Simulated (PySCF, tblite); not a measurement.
# C₆H₁₃B: a rotation path, then NMR shifts on frames

How do NMR shifts of C₆H₁₃B (`C=C(C)CB(C)C`) change as the atoms move?

The runs use tblite 0.8.0 and PySCF 2.14.0, with density-fitted response routines of our own; the level of theory stands in each step. All values are computed, except where a source is named. Atoms are numbered from 0 throughout.

### Step 1. The molecule as given

20 atoms, charge 0, multiplicity 1; geometry from: GFN2-xTB.

Bonds of the start (Å): C0–C1 1.32, C1–C2 1.50, C1–C3 1.50, C3–B4 1.59, B4–C5 1.58, B4–C6 1.58, C0–H7 1.08, C0–H8 1.08, C2–H9 1.09, C2–H10 1.09, C2–H11 1.09, C3–H12 1.09, C3–H13 1.09, C5–H14 1.09, C5–H15 1.09, C5–H16 1.09, C6–H17 1.09, C6–H18 1.09, C6–H19 1.09.

### Step 2. The rotation path with GFN2-xTB

Job settings and geometry (Å):

```
{"job": {"kind": "neb", "xc": "GFN2-xTB", "basis": "xTB", "atoms": [2, 1, 3, 4], "turn": 120}, "charge": 0, "multiplicity": 1}
C      1.964900    -0.357193    -1.461093
C      1.448759     0.058750    -0.315076
C      2.011386    -0.357276     1.010589
C      0.246048     0.953597    -0.250094
B     -1.150404     0.240857     0.003969
C     -2.407839     1.140449     0.322206
C     -1.297127    -1.327153    -0.033238
H      1.556509    -0.053337    -2.410809
H      2.814077    -1.019139    -1.500453
H      2.345080     0.516507     1.570571
H      2.854966    -1.031605     0.886084
H      1.244563    -0.854884     1.602510
H      0.411391     1.723350     0.509565
H      0.150932     1.490305    -1.199517
H     -2.592573     1.120475     1.396979
H     -2.285659     2.185159     0.045511
H     -3.319668     0.773058    -0.143960
H     -0.518728    -1.817751    -0.613161
H     -2.263933    -1.657727    -0.406775
H     -1.217827    -1.715762     0.983156
```

Method: GFN2-xTB climbing-image nudged elastic band, gas phase.

Run with:

```sh
> OMP_NUM_THREADS=1 python probes_run.py task.json out
```

The driver reads the jobs from task.json and runs them one after another.

Output:

```text
image   E - E0 / eV
  0       0.0000
  1       0.0393
  2       0.1196
  3       0.2012
  4       0.2552
  5       0.2202
  6       0.1447
  7       0.0823
  8      -0.0029
```

The final band, with the dihedral C2–C1–C3–B4:

| image | dihedral (°) | energy (eV) | energy (kcal/mol) |
| --- | --- | --- | --- |
| 0 | -81 | 0.000 | 0.0 |
| 1 | -62 | 0.039 | 0.9 |
| 2 | -44 | 0.120 | 2.8 |
| 3 | -22 | 0.201 | 4.6 |
| 4 | 0 | 0.255 | 5.9 |
| 5 | 23 | 0.220 | 5.1 |
| 6 | 47 | 0.145 | 3.3 |
| 7 | 70 | 0.082 | 1.9 |
| 8 | 83 | -0.003 | -0.1 |

### Step 3. NMR shieldings: image 0, PBE0/pcSseg-1

Job settings and geometry (Å):

```
{"job": {"kind": "nmr", "xc": "PBE0", "basis": "pcSseg-1", "pop": false}, "charge": 0, "multiplicity": 1}
C      1.964900    -0.357200    -1.461100
C      1.448800     0.058800    -0.315100
C      2.011400    -0.357300     1.010600
C      0.246000     0.953600    -0.250100
B     -1.150400     0.240900     0.004000
C     -2.407800     1.140400     0.322200
C     -1.297100    -1.327200    -0.033200
H      1.556500    -0.053300    -2.410800
H      2.814100    -1.019100    -1.500500
H      2.345100     0.516500     1.570600
H      2.855000    -1.031600     0.886100
H      1.244600    -0.854900     1.602500
H      0.411400     1.723400     0.509600
H      0.150900     1.490300    -1.199500
H     -2.592600     1.120500     1.397000
H     -2.285700     2.185200     0.045500
H     -3.319700     0.773100    -0.144000
H     -0.518700    -1.817800    -0.613200
H     -2.263900    -1.657700    -0.406800
H     -1.217800    -1.715800     0.983200
```

With the program's defaults for keys left out, this is: GIAO PBE0/pcSseg-1 NMR shielding, non-relativistic, gas phase.

Output:

```text
coarse grid: 15664 points
cycle   1  E = -260.8185889984  dE =  5.182e-01  |g| = 5.607e-01  |ddm| = 3.780e+00
cycle   2  E = -260.8145540519  dE =  4.035e-03  |g| = 5.797e-01  |ddm| = 1.031e+00
cycle   3  E = -260.9040711612  dE = -8.952e-02  |g| = 1.953e-02  |ddm| = 5.501e-01
cycle   4  E = -260.9041141935  dE = -4.303e-05  |g| = 1.564e-02  |ddm| = 3.857e-02
cycle   5  E = -260.9041704224  dE = -5.623e-05  |g| = 4.932e-03  |ddm| = 1.710e-02
cycle   6  E = -260.9041761664  dE = -5.744e-06  |g| = 1.254e-03  |ddm| = 4.977e-03
final grid: 148296 points
cycle   7  E = -260.9434911050  dE = -4.966e-05  |g| = 8.930e-03  |ddm| = 3.431e-02
cycle   8  E = -260.9434892107  dE =  1.894e-06  |g| = 9.385e-03  |ddm| = 1.576e-02
cycle   9  E = -260.9435121189  dE = -2.291e-05  |g| = 2.147e-04  |ddm| = 8.174e-03
cycle  10  E = -260.9435121267  dE = -7.886e-09  |g| = 1.289e-04  |ddm| = 3.941e-04
cycle  11  E = -260.9435121306  dE = -3.835e-09  |g| = 4.474e-05  |ddm| = 1.571e-04
cycle  12  E = -260.9435121310  dE = -4.513e-10  |g| = 1.644e-05  |ddm| = 5.149e-05
converged SCF energy = -260.9435121310

GIAO shielding tensors (ppm)
atom      isotropic    diamagn.    paramagn.     s11        s22        s33       span
  0 C       72.084     252.926    -180.841    -29.688    103.505    142.435    172.123
  1 C       30.691     261.735    -231.044    -93.506     21.945    163.635    257.141
  2 C      158.870     247.473     -88.603    141.769    148.428    186.411     44.642
  3 C      139.382     252.956    -113.573    118.356    134.662    165.128     46.772
  4 B       10.127     188.452    -178.326    -49.844    -39.433    119.657    169.501
  5 C      171.626     252.960     -81.334    151.504    175.022    188.352     36.848
  6 C      175.392     254.277     -78.886    153.849    182.154    190.172     36.324
  7 H       26.927      32.775      -5.849     23.548     25.666     31.566      8.019
  8 H       26.577      31.162      -4.585     23.483     25.636     30.612      7.130
  9 H       30.006      29.456       0.550     26.294     28.206     35.519      9.224
 10 H       29.849      30.159      -0.310     26.274     28.157     35.116      8.843
 11 H       30.145      31.818      -1.673     26.028     30.432     33.975      7.947
 12 H       29.401      33.356      -3.955     25.471     30.083     32.650      7.179
 13 H       29.412      33.329      -3.918     24.704     30.250     33.282      8.578
 14 H       31.115      30.148       0.966     27.875     28.992     36.477      8.602
 15 H       30.734      31.187      -0.453     26.970     30.174     35.058      8.088
 16 H       30.682      30.107       0.575     26.659     29.533     35.856      9.197
 17 H       30.141      33.451      -3.309     25.214     30.596     34.614      9.401
 18 H       30.847      31.067      -0.220     26.724     29.412     36.405      9.681
 19 H       31.303      31.553      -0.251     26.974     30.270     36.664      9.689
```

It took 71 s on 1 thread, shared host.

The references, computed at this level on geometries of the same kind, shield at (ppm): 1H TMS 31.72, 13C TMS 186.9, 11B BF3·OEt2 100.1. Their shielding less the atom's gives the shift. The references are single molecules in the gas phase. Each atom is listed at this fixed geometry, with no averaging over motion; a spectrum would average atoms that exchange fast.

| atoms | environment | σ (ppm) | δ (ppm) |
| --- | --- | --- | --- |
| C1 | fully substituted alkene carbon | 30.7 | 156.2 |
| C0 | terminal =CH2 carbon | 72.1 | 114.8 |
| C3 | allylic sp3 CH2 bonded to B | 139.4 | 47.5 |
| C2 | allylic methyl carbon | 158.9 | 28.1 |
| C5 | methyl carbon bonded to B | 171.6 | 15.3 |
| C6 | methyl carbon bonded to B | 175.4 | 11.5 |
| H8 | hydrogen on a terminal =CH2 carbon | 26.58 | 5.14 |
| H7 | hydrogen on a terminal =CH2 carbon | 26.93 | 4.79 |
| H12 | hydrogen on an allylic sp3 CH2 bonded to B | 29.40 | 2.32 |
| H13 | hydrogen on an allylic sp3 CH2 bonded to B | 29.41 | 2.31 |
| H10 | hydrogen on an allylic methyl carbon | 29.85 | 1.87 |
| H9 | hydrogen on an allylic methyl carbon | 30.01 | 1.71 |
| H17 | hydrogen on a methyl carbon bonded to B | 30.14 | 1.58 |
| H11 | hydrogen on an allylic methyl carbon | 30.14 | 1.57 |
| H16 | hydrogen on a methyl carbon bonded to B | 30.68 | 1.03 |
| H15 | hydrogen on a methyl carbon bonded to B | 30.73 | 0.98 |
| H18 | hydrogen on a methyl carbon bonded to B | 30.85 | 0.87 |
| H14 | hydrogen on a methyl carbon bonded to B | 31.11 | 0.60 |
| H19 | hydrogen on a methyl carbon bonded to B | 31.30 | 0.41 |
| B4 | boron bonded to 3 C | 10.1 | 89.9 |

### Step 4. Shielding tensors: image 2, PBE0/pcSseg-1

Job settings and geometry (Å):

```
{"job": {"kind": "nmr", "xc": "PBE0", "basis": "pcSseg-1", "pop": false}, "charge": 0, "multiplicity": 1}
C      2.359100     0.131300    -1.439100
C      1.493800     0.059200    -0.438900
C      1.809600    -0.734000     0.792900
C      0.199100     0.830300    -0.459300
B     -1.165400     0.204000     0.053100
C     -2.390700     1.185600     0.245700
C     -1.386300    -1.313600     0.420800
H      2.167600     0.712700    -2.325800
H      3.305800    -0.382900    -1.409700
H      1.723600    -0.109400     1.680400
H      2.816500    -1.140800     0.740700
H      1.115600    -1.561800     0.902300
H      0.369800     1.761000     0.096000
H      0.023100     1.160400    -1.489700
H     -2.460600     1.448100     1.302600
H     -2.312900     2.121500    -0.302700
H     -3.343100     0.724600    -0.008800
H     -0.774000    -2.004800    -0.153000
H     -2.424100    -1.622800     0.317500
H     -1.131600    -1.457800     1.472100
```

With the program's defaults for keys left out, this is: GIAO PBE0/pcSseg-1 NMR shielding, non-relativistic, gas phase.

Output:

```text
coarse grid: 15664 points
cycle   1  E = -260.8149718530  dE =  5.188e-01  |g| = 5.588e-01  |ddm| = 3.783e+00
cycle   2  E = -260.8117747316  dE =  3.197e-03  |g| = 5.755e-01  |ddm| = 1.021e+00
cycle   3  E = -260.8998433506  dE = -8.807e-02  |g| = 1.715e-02  |ddm| = 5.353e-01
cycle   4  E = -260.8998938151  dE = -5.046e-05  |g| = 1.113e-02  |ddm| = 3.194e-02
cycle   5  E = -260.8999234841  dE = -2.967e-05  |g| = 3.062e-03  |ddm| = 1.297e-02
cycle   6  E = -260.8999254520  dE = -1.968e-06  |g| = 1.209e-03  |ddm| = 3.207e-03
final grid: 148296 points
cycle   7  E = -260.9393236994  dE = -5.559e-05  |g| = 9.261e-03  |ddm| = 3.563e-02
cycle   8  E = -260.9393216109  dE =  2.088e-06  |g| = 9.769e-03  |ddm| = 1.601e-02
cycle   9  E = -260.9393460668  dE = -2.446e-05  |g| = 3.802e-04  |ddm| = 8.049e-03
cycle  10  E = -260.9393460802  dE = -1.337e-08  |g| = 3.094e-04  |ddm| = 5.589e-04
cycle  11  E = -260.9393461041  dE = -2.391e-08  |g| = 5.410e-05  |ddm| = 3.065e-04
cycle  12  E = -260.9393461048  dE = -6.947e-10  |g| = 1.560e-05  |ddm| = 6.336e-05
converged SCF energy = -260.9393461048

GIAO shielding tensors (ppm)
atom      isotropic    diamagn.    paramagn.     s11        s22        s33       span
  0 C       69.236     250.882    -181.646    -32.425    103.278    136.855    169.280
  1 C       32.340     259.245    -226.905    -92.383     28.816    160.587    252.970
  2 C      160.119     248.147     -88.028    144.293    152.070    183.994     39.701
  3 C      142.555     252.846    -110.291    118.773    139.965    168.926     50.153
  4 B       11.441     187.167    -175.726    -47.669    -37.301    119.293    166.962
  5 C      169.787     253.086     -83.299    150.680    170.346    188.334     37.654
  6 C      170.579     254.348     -83.770    153.489    173.914    184.333     30.845
  7 H       26.779      31.766      -4.986     23.735     25.400     31.202      7.467
  8 H       26.633      30.498      -3.865     23.690     25.319     30.889      7.199
  9 H       30.285      30.815      -0.530     27.105     28.718     35.031      7.926
 10 H       29.868      30.337      -0.469     26.020     28.556     35.027      9.007
 11 H       29.318      32.200      -2.881     24.159     29.283     34.513     10.354
 12 H       28.992      32.762      -3.770     24.821     28.981     33.175      8.354
 13 H       29.264      33.672      -4.408     24.860     30.706     32.227      7.367
 14 H       31.088      30.195       0.893     28.019     29.049     36.195      8.175
 15 H       30.786      31.233      -0.447     26.831     30.260     35.267      8.437
 16 H       30.714      30.240       0.474     26.706     29.804     35.632      8.927
 17 H       30.502      32.865      -2.363     26.095     31.067     34.343      8.248
 18 H       30.540      30.877      -0.336     26.349     29.458     35.815      9.466
 19 H       31.008      31.600      -0.592     26.762     30.611     35.650      8.888
```

Run time: 68 s. Hardware: 1 thread, shared host.

This run: δ C1 154.6, C0 117.7, C3 44.4, C2 26.8, H8 5.08, H7 4.94 ppm.

(Continued in part 2 of 2.)
